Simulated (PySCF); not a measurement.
# One shape, several levels: C2H3F3InN (In(NCMe)F3)

Aim: a comparison of 6 runs (HF/3-21G, B3LYP/STO-3G, TPSSh/STO-3G, BLYP/3-21G, PBE0/def2-SVP, MP2/def2-SVP) of C2H3F3InN (In(NCMe)F3). 

The calculation is run with PySCF 2.14.0.

1 further run of the same task is left out (set aside as unsound or not needed).

### 1 The molecule

C2H3F3InN has 10 atoms, charge 0, and is taken as a singlet. As SMILES, `CC#[N]->[In]([F])([F])[F]`. The shape comes from GFN2-xTB, which is rough for such elements, and wasn't checked as a minimum.

Bond lengths: In1–N2 2.196 Å, N2–C3 1.144 Å, C3–C4 1.419 Å, In1–F8 1.946 Å, In1–F9 1.946 Å, In1–F10 1.946 Å, C4–H5 1.090 Å, C4–H6 1.090 Å, C4–H7 1.090 Å. Some angles: In1–N2–C3 179.0°, N2–In1–F8 95.4°, N2–In1–F9 96.1°, N2–In1–F10 95.4°, F8–In1–F9 119.0°, F8–In1–F10 119.1°, F9–In1–F10 119.0°, N2–C3–C4 179.9°, C3–C4–H5 109.5°, C3–C4–H6 109.5°.

### 2 Energy and forces at HF/3-21G (run 1)

job.py reads:

```python
from pyscf import gto, scf

mol = gto.M(
    atom='''
In    -0.001323     0.015458    -4.741701
N     -0.019370     0.030330    -0.591465
C     -0.009203     0.007464     1.570740
C      0.003666    -0.018198     4.251884
H     -1.934569    -0.087268     4.948116
H      0.924341     1.687828     4.950440
H      1.031979    -1.675299     4.917332
F      3.662062     0.017537    -5.070305
F     -1.829746     3.180881    -5.150316
F     -1.827838    -3.158753    -5.084724
''',
    unit='bohr',
    verbose=4,
    max_memory=1860,
    basis='3-21g',
)

mf = scf.RHF(mol)
mf.conv_tol = 1e-10
mf.kernel()
if not mf.converged:
    mf = mf.newton().run(mf.mo_coeff, mf.mo_occ)

e_final = mf.e_tot
print(f'total energy: {e_final:.8f} hartree')
grad = mf.nuc_grad_method().kernel()
dip = mf.dip_moment()
pop, q = mf.mulliken_pop()
```

Run with:

```console
$ OMP_NUM_THREADS=1 python job.py
```

The log of the run:

```text
PySCF version 2.14.0

[... 68 lines left out ...]
converged SCF energy = -6142.78745969814
total energy: -6142.78745970 hartree
[... 11 lines left out ...]
Dipole moment(X, Y, Z, Debye):  0.00402, -0.03765,  9.03598
[... 102 lines left out ...]
charge of    9F =     -0.58519
```

It took 12 s on 1 thread of Intel Xeon at 2.70GHz, shared host; peak memory 0.18 GiB.

### 3 Energy and forces at B3LYP/STO-3G (run 2)

input.py reads:

```python
from pyscf import gto, dft

mol = gto.M(
    atom='''
In    -0.000700     0.008180    -2.509200
N     -0.010250     0.016050    -0.312990
C     -0.004870     0.003950     0.831200
C      0.001940    -0.009630     2.250000
H     -1.023730    -0.046180     2.618430
H      0.489140     0.893160     2.619660
H      0.546100    -0.886530     2.602140
F      1.937880     0.009280    -2.683090
F     -0.968260     1.683250    -2.725430
F     -0.967250    -1.671540    -2.690720
''',
    max_memory=1860,
    basis='sto-3g',
    verbose=4,
    spin=0,
)

mf = dft.RKS(mol)
mf.xc = 'b3lyp'
mf.grids.level = 5
mf.conv_tol = 1e-10
mf.kernel()
if not mf.converged:
    mf = mf.newton().run(mf.mo_coeff, mf.mo_occ)

etot = mf.e_tot
print('Final energy', etot)
grad = mf.nuc_grad_method().kernel()
mf.analyze()
```

Run with:

```console
$ OMP_NUM_THREADS=1 python input.py
```

The log of the run:

```text
PySCF version 2.14.0

[... 102 lines left out ...]
DFT Exchange-Correlation Energy =     -207.421879174023985
[... 13 lines left out ...]
MO #12  energy= -23.0401237967613  occ= 2
[... 11 lines left out ...]
MO #24  energy= -2.43919712134893  occ= 2
[... 11 lines left out ...]
MO #36  energy= -0.230842858395706 occ= 2
[... 11 lines left out ...]
MO #48  energy= -0.0697070585385706 occ= 2
[... 11 lines left out ...]
MO #60  energy= 0.956083705430094  occ= 0
[... 73 lines left out ...]
Dipole moment(X, Y, Z, Debye):  0.00085, -0.02403,  6.98107
```

Wall time 35 s (1 thread of Intel Xeon at 2.70GHz, shared host); peak memory 0.61 GiB.

### 4 Energy and forces at TPSSh/STO-3G (run 3)

input.py reads:

```python
from pyscf import gto, dft

mol = gto.M(
    atom='''
In    -0.001323     0.015458    -4.741701
N     -0.019370     0.030330    -0.591465
C     -0.009203     0.007464     1.570740
C      0.003666    -0.018198     4.251884
H     -1.934569    -0.087268     4.948116
H      0.924341     1.687828     4.950440
H      1.031979    -1.675299     4.917332
F      3.662062     0.017537    -5.070305
F     -1.829746     3.180881    -5.150316
F     -1.827838    -3.158753    -5.084724
''',
    basis='sto-3g',
    verbose=3,
    max_memory=1860,
    unit='bohr',
    spin=0,
)

myscf = dft.RKS(mol, xc='tpssh')
myscf.grids.level = 5
myscf.conv_tol = 1e-10
myscf.kernel()
if not myscf.converged:
    myscf = myscf.newton().run(myscf.mo_coeff, myscf.mo_occ)

etot = myscf.e_tot
print('Final energy', etot)
grad = myscf.nuc_grad_method().kernel()
dip = myscf.dip_moment()
pop, q = myscf.mulliken_pop()
```

Run with:

```console
$ OMP_NUM_THREADS=1 python input.py
```

The log of the run:

```text
converged SCF energy = -6111.03144340509
Final energy -6111.031443405089
[... 8 lines left out ...]
Dipole moment(X, Y, Z, Debye):  0.00146, -0.02403,  6.76166
[... 71 lines left out ...]
charge of    9F =     -0.25787
```

Run time: 50 s. Hardware: 1 thread of Intel Xeon at 2.70GHz, shared host; peak memory 0.61 GiB.

Runs 4 to 5 aren't shown in full; the table further down has their settings and results.

### 5 Energy and gradient at MP2/def2-SVP (core potential) (run 6)

input.py reads:

```python
import pyscf.grad
from pyscf import gto, scf, mp

mol = gto.M(
    atom='''
In    -0.001323     0.015458    -4.741701
N     -0.019370     0.030330    -0.591465
C     -0.009203     0.007464     1.570740
C      0.003666    -0.018198     4.251884
H     -1.934569    -0.087268     4.948116
H      0.924341     1.687828     4.950440
H      1.031979    -1.675299     4.917332
F      3.662062     0.017537    -5.070305
F     -1.829746     3.180881    -5.150316
F     -1.827838    -3.158753    -5.084724
''',
    verbose=4,
    ecp={'In': 'def2-svp'},
    max_memory=1860,
    basis='def2-svp',
    unit='bohr',
)

mf = scf.RHF(mol)
mf.conv_tol = 1e-10
mf.kernel()
if not mf.converged:
    mf = mf.newton().run(mf.mo_coeff, mf.mo_occ)

pt = mp.MP2(mf, frozen=10).run()
etot = pt.e_tot
print('E = %.10f Eh' % etot)
grad = pt.Gradients().kernel()
mf.analyze()
```

Run with:

```console
$ OMP_NUM_THREADS=1 python input.py
```

The log of the run:

```text
PySCF version 2.14.0

[... 106 lines left out ...]
MO #10  energy= -3.66074924169702  occ= 2
[... 22 lines left out ...]
MO #33  energy= -0.548801807405316 occ= 2
[... 22 lines left out ...]
MO #56  energy= 0.700381797318892  occ= 0
[... 22 lines left out ...]
MO #79  energy= 1.70536290808589   occ= 0
[... 22 lines left out ...]
MO #102 energy= 3.11902062329628   occ= 0
[... 22 lines left out ...]
MO #125 energy= 61.6843301033957   occ= 0
[... 138 lines left out ...]
Dipole moment(X, Y, Z, Debye):  0.00427, -0.03836,  9.10051
```

It took 50 s on 1 thread of Intel Xeon at 2.70GHz, shared host; peak memory 1.8 GiB.

### 6 The series

```
run                           level  integration grid  core potential   energy (Eh)  dipole moment (D) of the reference  HOMO energy (eV)  LUMO energy (eV)  wall time
  1                        HF/3-21G                 –               –  -6142.787460                                9.04            -13.16              2.70       12 s
  2                    B3LYP/STO-3G                 5               –  -6111.099394                                6.98             -1.90              1.67       35 s
  3                    TPSSh/STO-3G                 5               –  -6111.031443                                6.76             -1.16              1.41       50 s
  4                      BLYP/3-21G                 5               –  -6147.189514                                8.64             -5.76             -1.73       48 s
  5  PBE0/def2-SVP (core potential)                 5        def2-svp   -621.722815                                8.87             -9.35             -1.15       92 s
  6   MP2/def2-SVP (core potential)                 –        def2-svp   -620.275134                                9.10            -14.58              2.20       50 s
```

### 7 Summary of results

```
                                           quantity          value
                                run 6: total energy  -620.27513 Eh
        run 6: dipole moment (Hartree–Fock density)         9.10 D
         run 6: HOMO energy (Hartree–Fock orbitals)      -14.58 eV
         run 6: LUMO energy (Hartree–Fock orbitals)        2.20 eV
       run 6: HOMO–LUMO gap (Hartree–Fock orbitals)       16.78 eV
run 6: correlation energy (10 core orbitals frozen)    -1070.3 mEh
                    run 6: largest force on an atom     1.924 eV/Å
```

What this shows: Over runs 1, 2, 3, 4, 5 the dipole moment (its size) runs from 6.76 D (TPSSh/STO-3G) to 9.04 D (HF/3-21G). The two ends differ in method and basis. Over runs 1, 2, 3, 4, 5 the HOMO–LUMO gap runs from 2.57 eV (TPSSh/STO-3G) to 15.86 eV (HF/3-21G). Totals of different functionals can't be ranked against each other. Some runs of one species differ in core potentials or relativity; totals across that change don't compare. In runs 2, 3 the basis is minimal, so the values are rough. In runs 1, 2, 3, 4 relativity is left out where basis or elements ask for it. All runs together took 4.8 min, the longest 92 s.
